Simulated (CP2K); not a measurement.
# C2H5AlF (SMILES [CH2][Al]([CH3])[F]) at MNDO

What is the energy difference between two shapes of C2H5AlF at MNDO? 

The calculation is run with CP2K 2026.2.

**1. The system as given**

C2H5AlF: 9 atoms, total charge 0, spin state doublet. SMILES: `[CH2][Al]([CH3])[F]`. The coordinates come from a PBE0-D4/def2-TZVP relaxation. This is one conformer, not always the lowest.

Bond lengths: C1–Al2 1.918 Å, Al2–C3 1.939 Å, Al2–F4 1.657 Å, C1–H5 1.088 Å, C1–H6 1.089 Å, C3–H7 1.094 Å, C3–H8 1.094 Å, C3–H9 1.093 Å. Some angles: C1–Al2–C3 125.9°, C1–Al2–F4 116.2°, C3–Al2–F4 117.9°, Al2–C1–H5 124.0°, Al2–C1–H6 123.9°, Al2–C3–H7 111.0°, Al2–C3–H8 110.9°, Al2–C3–H9 112.4°, H5–C1–H6 112.2°, H7–C3–H8 106.5°.

**2. Energy and forces at MNDO**

The input, calc.py:

```python
import numpy as np
from ase import Atoms
from ase.calculators.cp2k import CP2K

atoms = Atoms(['C', 'Al', 'C', 'F', 'H', 'H', 'H', 'H', 'H'],
              positions=[(-0.686400, 1.587500, -0.820000),
                         (-0.112800, -0.228700, -0.596500),
                         (0.607100, -1.002300, 1.029300),
                         (-0.253200, -1.209400, -1.924700),
                         (-1.086800, 1.989200, -1.748800),
                         (-0.649000, 2.336800, -0.031000),
                         (-0.009300, -1.839800, 1.370600),
                         (1.611200, -1.403400, 0.860100),
                         (0.667900, -0.276300, 1.843700)])
atoms.set_cell([10.7, 12.2, 11.8])
atoms.center()
template = """
&FORCE_EVAL
    METHOD QS
    &DFT
        MULTIPLICITY 2
        LSD T
        # Quickstep
        &QS
            METHOD MNDO
            EPS_DEFAULT 1.0E-10
            &SE
                &COULOMB
                    CUTOFF [angstrom] 50
                    RC_RANGE [angstrom] 0
                &END COULOMB
                &EXCHANGE
                    CUTOFF [angstrom] 50
                    RC_RANGE [angstrom] 0
                &END EXCHANGE
            &END SE
        &END QS
        # isolated system
        &POISSON
            PERIODIC NONE
            POISSON_SOLVER ANALYTIC
        &END POISSON
        &SCF
            SCF_GUESS ATOMIC
            EPS_SCF 1.0E-07
            MAX_SCF 80
            ADDED_MOS 8
            &DIAGONALIZATION
                ALGORITHM STANDARD
            &END DIAGONALIZATION
            &MIXING
                METHOD DIRECT_P_MIXING
                ALPHA 0.4
            &END MIXING
        &END SCF
        &PRINT
            &MOMENTS
                PERIODIC F
                REFERENCE COM
                MAX_MOMENT 1
            &END MOMENTS
            &MO ON
                ENERGIES T
                OCCUPATION_NUMBERS T
                NDIGITS 6
                &EACH
                    QS_SCF 0
                &END EACH
                ADD_LAST NUMERIC
            &END MO
            &HIRSHFELD OFF
            &END HIRSHFELD
        &END PRINT
    &END DFT
    &SUBSYS
    &END SUBSYS
&END FORCE_EVAL
"""
cp2k = CP2K(command="cp2k.psmp -s", label="mol", inp=template, basis_set=None, basis_set_file=None, potential_file=None, pseudo_potential=None, xc=None, cutoff=None, max_scf=None, charge=None, uks=False,
            force_eval_method=None, print_level="LOW", poisson_solver=None, stress_tensor=False)
atoms.calc = cp2k
print("E / eV:", round(atoms.get_potential_energy(), 6))
forces = atoms.get_forces()
print(np.array2string(forces, precision=5, suppress_small=True))
print("largest force / (eV/A): %.4f" % np.linalg.norm(forces, axis=1).max())
```

Started as:

```bash
$ OMP_NUM_THREADS=1 python calc.py
```

What it wrote:

```text
E / eV: -855.903506
[[ 0.64805 -2.00207  0.29756]
 [-0.28731  0.3982  -0.56689]
 [-0.75172  0.7589  -1.73641]
 [ 0.19425  1.31708  1.8025 ]
 [ 0.08937 -0.22435  0.08693]
 [ 0.0585  -0.25857 -0.04281]
 [-0.38811 -0.29609  0.07699]
 [ 0.45371 -0.0705  -0.1854 ]
 [-0.01674  0.3774   0.26754]]
largest force / (eV/A): 2.2409
```

mol.out, shortened:

```text
CP2K| version string:                                       CP2K version 2026.2
[...]
 GLOBAL| Method name                                                        CP2K
[...]
 GLOBAL| Run type                                                   ENERGY_FORCE
[...]
 *** WARNING in qs_kind_types.F:2264 :: Information provided in the input ***
 *** file regarding BASIS for KIND <C> will be ignored!                   ***
 *** WARNING in qs_kind_types.F:2264 :: Information provided in the input ***
 *** file regarding BASIS for KIND <Al> will be ignored!                  ***
 *** WARNING in qs_kind_types.F:2264 :: Information provided in the input ***
 *** file regarding BASIS for KIND <F> will be ignored!                   ***
 *** WARNING in qs_kind_types.F:2264 :: Information provided in the input ***
 *** file regarding BASIS for KIND <H> will be ignored!                   ***
[...]
  *** SCF run converged in    21 steps ***
[...]
 SE_DIPOLE| Moment [Debye]         -0.14365953      -0.85309189      -1.22571066
 SE_DIPOLE| Derivative [a.u.]       0.00000000       0.00000000       0.00000000
 ENERGY| Total FORCE_EVAL ( QS ) energy [hartree]            -31.453876471486051
[...]
```

Wall time 3.3 s (1 thread of AMD EPYC 7R43 (Zen 3), shared host); peak memory 0.18 GiB.

**3. The distorted shape**

The input, cp2k_ase.py:

```python
import numpy as np
from ase import Atoms
from ase.calculators.cp2k import CP2K

atoms = Atoms(['C', 'Al', 'C', 'F', 'H', 'H', 'H', 'H', 'H'],
              positions=[(-0.613820, 1.645449, -0.822384),
                         (-0.144893, -0.203966, -0.488348),
                         (0.599693, -1.094406, 1.044392),
                         (-0.235441, -1.158730, -1.970221),
                         (-0.881562, 1.923030, -1.707806),
                         (-0.614070, 2.316181, -0.044451),
                         (0.120492, -1.809592, 1.329344),
                         (1.678189, -1.324214, 0.857594),
                         (0.517092, -0.380630, 1.738862)])
atoms.set_cell([10.6, 12.1, 11.7])
atoms.center()
inp = """
&FORCE_EVAL
   METHOD QUICKSTEP
   &DFT
      CHARGE 0
      MULTIPLICITY 2
      UKS T
      &QS
         METHOD MNDO
         EPS_DEFAULT 1.0E-10
         &SE
            &COULOMB
               CUTOFF [angstrom] 50
               RC_RANGE [angstrom] 0
            &END COULOMB
            &EXCHANGE
               CUTOFF [angstrom] 50
               RC_RANGE [angstrom] 0
            &END EXCHANGE
         &END SE
      &END QS
      &POISSON
         PERIODIC NONE
         POISSON_SOLVER ANALYTIC
      &END POISSON
      &SCF
         SCF_GUESS ATOMIC
         EPS_SCF 1.0E-07
         MAX_SCF 80
         ADDED_MOS 8
         &DIAGONALIZATION
            ALGORITHM STANDARD
         &END DIAGONALIZATION
         &MIXING
            METHOD DIRECT_P_MIXING
            ALPHA 0.4
         &END MIXING
      &END SCF
      &PRINT
         &MOMENTS
            PERIODIC F
            REFERENCE COM
            MAX_MOMENT 1
         &END MOMENTS
         &MO ON
            ENERGIES T
            OCCUPATION_NUMBERS T
            NDIGITS 6
            &EACH
               QS_SCF 0
            &END EACH
            ADD_LAST NUMERIC
         &END MO
         &HIRSHFELD OFF
         &END HIRSHFELD
      &END PRINT
   &END DFT
   &SUBSYS
   &END SUBSYS
&END FORCE_EVAL
"""
cp2k = CP2K(command="cp2k.psmp -s", label="molecule", inp=inp, basis_set=None, basis_set_file=None, potential_file=None, pseudo_potential=None, xc=None, cutoff=None, max_scf=None, charge=None, uks=False,
            force_eval_method=None, print_level="LOW", poisson_solver=None, stress_tensor=False)
atoms.calc = cp2k
e = atoms.get_potential_energy()
f = atoms.get_forces()
print(f"energy = {e:.6f} eV")
print("forces (eV/angstrom):")
for s, v in zip(atoms.get_chemical_symbols(), f):
    print(f"{s:2s} {v[0]:10.5f} {v[1]:10.5f} {v[2]:10.5f}")
```

Started as:

```bash
$ OMP_NUM_THREADS=1 python cp2k_ase.py
```

What it wrote:

```text
energy = -853.780230 eV
forces (eV/angstrom):
C     2.15200   -6.05936    4.20255
Al   -0.04959   -0.89469   -3.90611
C     5.10128    6.35044   -7.66218
F     0.16446    2.38513    3.87932
H    -1.60786    1.84689   -5.38410
H     0.00485    1.80641    1.85795
H    -5.62046   -9.26500    3.05711
H    -0.24043   -0.06280   -0.00398
H     0.09576    3.89299    3.95945
```

molecule.out, shortened:

```text
CP2K| version string:                                       CP2K version 2026.2
[...]
 GLOBAL| Method name                                                        CP2K
[...]
 GLOBAL| Run type                                                   ENERGY_FORCE
[...]
 *** WARNING in qs_kind_types.F:2264 :: Information provided in the input ***
 *** file regarding BASIS for KIND <C> will be ignored!                   ***
 *** WARNING in qs_kind_types.F:2264 :: Information provided in the input ***
 *** file regarding BASIS for KIND <Al> will be ignored!                  ***
 *** WARNING in qs_kind_types.F:2264 :: Information provided in the input ***
 *** file regarding BASIS for KIND <F> will be ignored!                   ***
 *** WARNING in qs_kind_types.F:2264 :: Information provided in the input ***
 *** file regarding BASIS for KIND <H> will be ignored!                   ***
[...]
  *** SCF run converged in    26 steps ***
[...]
 SE_DIPOLE| Moment [Debye]          0.17917585      -1.13691216      -2.09478569
 SE_DIPOLE| Derivative [a.u.]       0.00000000       0.00000000       0.00000000
 ENERGY| Total FORCE_EVAL ( QS ) energy [hartree]            -31.375847477311702
[...]
```

It took 3.3 s on 1 thread of AMD EPYC 7R43 (Zen 3), shared host; peak memory 0.18 GiB.

**4. Outcome**

At MNDO:

| quantity | value |
| --- | --- |
| first shape: total energy | -31.45388 Eh |
| first shape: dipole moment | 1.50 D |
| first shape: HOMO energy (highest over α and β) | -9.79 eV |
| first shape: LUMO energy (lowest over α and β) | -0.32 eV |
| first shape: heat of formation | -88.1 kcal/mol |
| distorted shape: total energy | -31.37585 Eh |
| distorted shape: dipole moment | 2.39 D |
| distorted shape: HOMO energy (highest over α and β) | -9.92 eV |
| distorted shape: LUMO energy (lowest over α and β) | -0.48 eV |
| distorted shape: heat of formation | -39.1 kcal/mol |
| energy change with the atoms displaced | 2.123 eV |

What this shows: With the atoms displaced the energy rises by 2.12 eV (49 kcal/mol). The first shape isn't relaxed at this level, so the change isn't measured from a minimum.
